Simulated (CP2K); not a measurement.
**PBE/TZV2P-MOLOPT-PBE-GTH (core potential) run of GeSiH5Cl (SMILES [SiH3][GeH2][Cl])**

What is the energy change on altering one bond length of GeSiH5Cl at PBE/TZV2P-MOLOPT-PBE-GTH (core potential)? 

Program for the calculation: CP2K 2026.2.

1 further run of the same task is left out (set aside as unsound or not needed).

### Step 1. Starting point

GeSiH5Cl: 8 atoms, total charge 0, spin state singlet. SMILES: `[SiH3][GeH2][Cl]`. Geometry: relaxed at PBE0-D4/def2-TZVP.

Bond lengths: Si1–Ge2 2.380 Å, Ge2–Cl3 2.169 Å, Si1–H4 1.487 Å, Si1–H5 1.484 Å, Si1–H6 1.484 Å, Ge2–H7 1.537 Å, Ge2–H8 1.537 Å. Some angles: Si1–Ge2–Cl3 106.5°, Si1–Ge2–H7 114.0°, Si1–Ge2–H8 114.0°, Cl3–Ge2–H7 106.1°, Cl3–Ge2–H8 106.1°, Ge2–Si1–H4 109.5°, Ge2–Si1–H5 108.9°, Ge2–Si1–H6 108.9°, H7–Ge2–H8 109.6°, H4–Si1–H5 109.7°.

### Step 2. A single-point energy at PBE/TZV2P-MOLOPT-PBE-GTH (core potential)

The input, qs.inp:

```
&force_eval
  method QUICKSTEP
  &dft
    basis_set_file_name BASIS_MOLOPT_UZH
    potential_file_name POTENTIAL_UZH
    &qs
      method GPW
      eps_default 1.0E-10
    &end qs
    &mgrid
      cutoff 400
      rel_cutoff 50
      ngrids 4
    &end mgrid
    &poisson
      periodic NONE
      poisson_solver MULTIPOLE
    &end poisson
    &scf
      scf_guess ATOMIC
      eps_scf 1.0E-06
      max_scf 100
      added_mos 10
      &diagonalization
        algorithm STANDARD
      &end diagonalization
      &mixing
        method BROYDEN_MIXING
        alpha 0.3
        nbuffer 8
      &end mixing
    &end scf
    &xc
      &xc_functional PBE
      &end xc_functional
    &end xc
    &print
      &moments
        periodic F
        reference COM
        max_moment 1
      &end moments
      &mo ON
        energies T
        occupation_numbers T
        ndigits 6
        &each
          qs_scf 0
        &end each
        add_last NUMERIC
      &end mo
      &hirshfeld OFF
      &end hirshfeld
    &end print
  &end dft
  &subsys
    &cell
      abc 10.7 11.3 10.2
      periodic NONE
    &end cell
    &coord
      UNIT bohr
      Si    -1.6319675     1.5633704    -0.5716422
      Ge     1.3951848    -1.6667384     0.2237436
      Cl     3.7097214    -0.3471427     3.3376343
      H     -3.2973831     0.7865040    -2.6972061
      H     -0.2830810     3.9281737    -1.2451405
      H     -3.1719053     1.9570004     1.7389260
      H      3.2183926    -2.1452171    -1.9864801
      H      0.2354599    -4.1836647     1.0945294
    &end coord
    &topology
      &center_coordinates
      &end center_coordinates
    &end topology
    &kind Si
      basis_set TZV2P-MOLOPT-PBE-GTH-q4
      potential GTH-PBE-q4
    &end kind
    &kind Ge
      basis_set TZV2P-MOLOPT-PBE-GTH-q4
      potential GTH-PBE-q4
    &end kind
    &kind Cl
      basis_set TZV2P-MOLOPT-PBE-GTH-q7
      potential GTH-PBE-q7
    &end kind
    &kind H
      basis_set TZV2P-MOLOPT-PBE-GTH-q1
      potential GTH-PBE-q1
    &end kind
  &end subsys
&end force_eval
&global
  project qs
  run_type ENERGY
  print_level MEDIUM
&end global
```

The run is started by

```
$ OMP_NUM_THREADS=1 cp2k.psmp -i qs.inp -o qs.out
```

Log:

```text
CP2K| version string:                                       CP2K version 2026.2
[...]
 GLOBAL| Method name                                                        CP2K
[...]
 GLOBAL| Run type                                                         ENERGY
[...]
 DFT| Spin restricted Kohn-Sham (RKS) calculation                            RKS
 DFT| Multiplicity                                                             1
[...]
 DFT| Charge                                                                   0
[...]
 FUNCTIONAL| PBE:
 QS| Method:                                                                 GPW
[...]
 QS| Density cutoff [a.u.]:                                                200.0
[...]
 QS| Relative density cutoff [a.u.]:                                        25.0
[...]
                             - Atoms:                                          8
[...]
                             - Spherical basis functions:                    157
[...]
 Number of electrons:                                                         20
[...]
     1 NoMix/Diag. 0.30E+00    2.7     0.91500612       -25.3627627150 -2.54E+01
[...]
    22 Broy./Diag. 0.30E+00    3.7     0.00000074       -25.7774467484 -2.33E-06
  *** SCF run converged in    22 steps ***
[...]
  Overlap energy of the core charge distribution:               0.00000132725610
  Self energy of the core charge distribution:                -59.34309864728655
  Core Hamiltonian energy:                                     14.23474631079399
  Hartree energy:                                              26.31706881411639
  Exchange-correlation energy:                                 -6.98616455324783
  Total energy:                                               -25.77744674836791
[...]
                     Mulliken Population Analysis
 #  Atom  Element  Kind  Atomic population                           Net charge
       1     Si       1          3.536930                              0.463070
       2     Ge       2          3.634677                              0.365323
       3     Cl       3          7.375152                             -0.375152
       4     H        4          1.082173                             -0.082173
       5     H        4          1.071700                             -0.071700
       6     H        4          1.071313                             -0.071313
       7     H        4          1.114060                             -0.114060
       8     H        4          1.113994                             -0.113994
 # Total charge                             20.000000                  0.000000
[...]
  Dipole moment [Debye]
    X= -0.1437445E+01 Y= -0.2579518E+00 Z= -0.1562783E+01  Total=      2.1389430
 ENERGY| Total FORCE_EVAL ( QS ) energy [hartree]            -25.777446748367908
[...]
```

Run time: 87 s. Hardware: 1 thread of Intel Xeon at 2.70GHz, shared host; peak memory 1.7 GiB.

### Step 3. The distorted shape at the same level

The input, molecule.xyz:

```xyz
8

Si    -1.346022     0.953906     0.282326
Ge     0.255878    -0.755394     0.703226
Cl     1.480678    -0.057094     2.351026
H     -2.227322     0.542806    -0.842474
H     -0.632222     2.205306    -0.074074
H     -2.160922     1.162206     1.505026
H      1.703100    -1.135200    -1.051200
H     -0.357822    -2.087294     1.164026
```

The input, molecule.inp:

```
&FORCE_EVAL
   METHOD Quickstep
   &DFT
      BASIS_SET_FILE_NAME BASIS_MOLOPT_UZH
      POTENTIAL_FILE_NAME POTENTIAL_UZH
      &QS
         METHOD GPW
         EPS_DEFAULT 1.0E-10
      &END QS
      &MGRID
         CUTOFF 400
         REL_CUTOFF 50
         NGRIDS 4
      &END MGRID
      &POISSON
         PERIODIC NONE
         POISSON_SOLVER MULTIPOLE
      &END POISSON
      &SCF
         SCF_GUESS ATOMIC
         EPS_SCF 1.0E-06
         MAX_SCF 150
         ADDED_MOS 10
         &DIAGONALIZATION
            ALGORITHM STANDARD
         &END DIAGONALIZATION
         &MIXING
            METHOD BROYDEN_MIXING
            ALPHA 0.3
            NBUFFER 8
         &END MIXING
      &END SCF
      &XC
         &XC_FUNCTIONAL PBE
         &END XC_FUNCTIONAL
      &END XC
      &PRINT
         &MOMENTS
            PERIODIC F
            REFERENCE COM
            MAX_MOMENT 1
         &END MOMENTS
         &MO ON
            ENERGIES T
            OCCUPATION_NUMBERS T
            NDIGITS 6
            &EACH
               QS_SCF 0
            &END EACH
            ADD_LAST NUMERIC
         &END MO
         &HIRSHFELD OFF
         &END HIRSHFELD
      &END PRINT
   &END DFT
   &SUBSYS
      &CELL
         ABC 10.9 11.3 10.4
         PERIODIC NONE
      &END CELL
      &TOPOLOGY
         COORD_FILE_NAME molecule.xyz
         COORD_FILE_FORMAT XYZ
         &CENTER_COORDINATES
         &END CENTER_COORDINATES
      &END TOPOLOGY
      &KIND Si
         BASIS_SET TZV2P-MOLOPT-PBE-GTH-q4
         POTENTIAL GTH-PBE-q4
      &END KIND
      &KIND Ge
         BASIS_SET TZV2P-MOLOPT-PBE-GTH-q4
         POTENTIAL GTH-PBE-q4
      &END KIND
      &KIND Cl
         BASIS_SET TZV2P-MOLOPT-PBE-GTH-q7
         POTENTIAL GTH-PBE-q7
      &END KIND
      &KIND H
         BASIS_SET TZV2P-MOLOPT-PBE-GTH-q1
         POTENTIAL GTH-PBE-q1
      &END KIND
   &END SUBSYS
&END FORCE_EVAL

&GLOBAL
   PROJECT_NAME molecule
   RUN_TYPE ENERGY
   PRINT_LEVEL MEDIUM
&END GLOBAL
```

The run is started by

```
$ OMP_NUM_THREADS=1 cp2k.psmp -i molecule.inp > molecule.out 2>&1
```

Log (excerpt; [...] marks lines left out):

```text
CP2K| version string:                                       CP2K version 2026.2
[...]
 GLOBAL| Method name                                                        CP2K
[...]
 GLOBAL| Run type                                                         ENERGY
[...]
 DFT| Spin restricted Kohn-Sham (RKS) calculation                            RKS
 DFT| Multiplicity                                                             1
[...]
 DFT| Charge                                                                   0
[...]
 FUNCTIONAL| PBE:
 QS| Method:                                                                 GPW
[...]
 QS| Density cutoff [a.u.]:                                                200.0
[...]
 QS| Relative density cutoff [a.u.]:                                        25.0
[...]
                             - Atoms:                                          8
[...]
                             - Spherical basis functions:                    157
[...]
 Number of electrons:                                                         20
[...]
     1 NoMix/Diag. 0.30E+00    2.7     0.77667490       -25.3134295095 -2.53E+01
[...]
    23 Broy./Diag. 0.30E+00    3.9     0.00000058       -25.7140474194  8.40E-07
  *** SCF run converged in    23 steps ***
[...]
  Overlap energy of the core charge distribution:               0.00000068295264
  Self energy of the core charge distribution:                -59.34309864728655
  Core Hamiltonian energy:                                     14.04247804087981
  Hartree energy:                                              26.47131479214119
  Exchange-correlation energy:                                 -6.88474228809505
  Total energy:                                               -25.71404741940796
[...]
                     Mulliken Population Analysis
 #  Atom  Element  Kind  Atomic population                           Net charge
       1     Si       1          3.516207                              0.483793
       2     Ge       2          3.727479                              0.272521
       3     Cl       3          7.345204                             -0.345204
       4     H        4          1.077439                             -0.077439
[...]
  Dipole moment [Debye]
    X= -0.2183906E+01 Y=  0.1739807E+00 Z= -0.5825499E+00  Total=      2.2669540
 ENERGY| Total FORCE_EVAL ( QS ) energy [hartree]            -25.714047419407962
[...]
```

It took 87 s on 1 thread of Intel Xeon at 2.70GHz, shared host; peak memory 1.7 GiB.

### Step 4. Outcome

At PBE/TZV2P-MOLOPT-PBE-GTH (core potential):

```
                                                          quantity         value
                                         first shape: total energy  -25.77745 Eh
                                        first shape: dipole moment        2.14 D
                                          first shape: HOMO energy      -6.93 eV
                                          first shape: LUMO energy      -1.59 eV
                                        first shape: HOMO–LUMO gap       5.33 eV
                                     distorted shape: total energy  -25.71405 Eh
                                    distorted shape: dipole moment        2.27 D
                                      distorted shape: HOMO energy      -6.61 eV
                                      distorted shape: LUMO energy      -3.06 eV
                                    distorted shape: HOMO–LUMO gap       3.55 eV
energy change with the Ge2–H7 bond stretched from 1.537 to 2.306 Å      1.725 eV
```

In words: One bond (distorted shape) is far stretched, which a spin-restricted single reference describes badly; a broken-symmetry solution may lie lower. With the Ge2–H7 bond stretched from 1.537 to 2.306 Å the energy rises by 1.73 eV (40 kcal/mol). The first shape isn't relaxed at this level, so the change isn't measured from a minimum. A restricted reference can't describe the breaking bond well at this length.
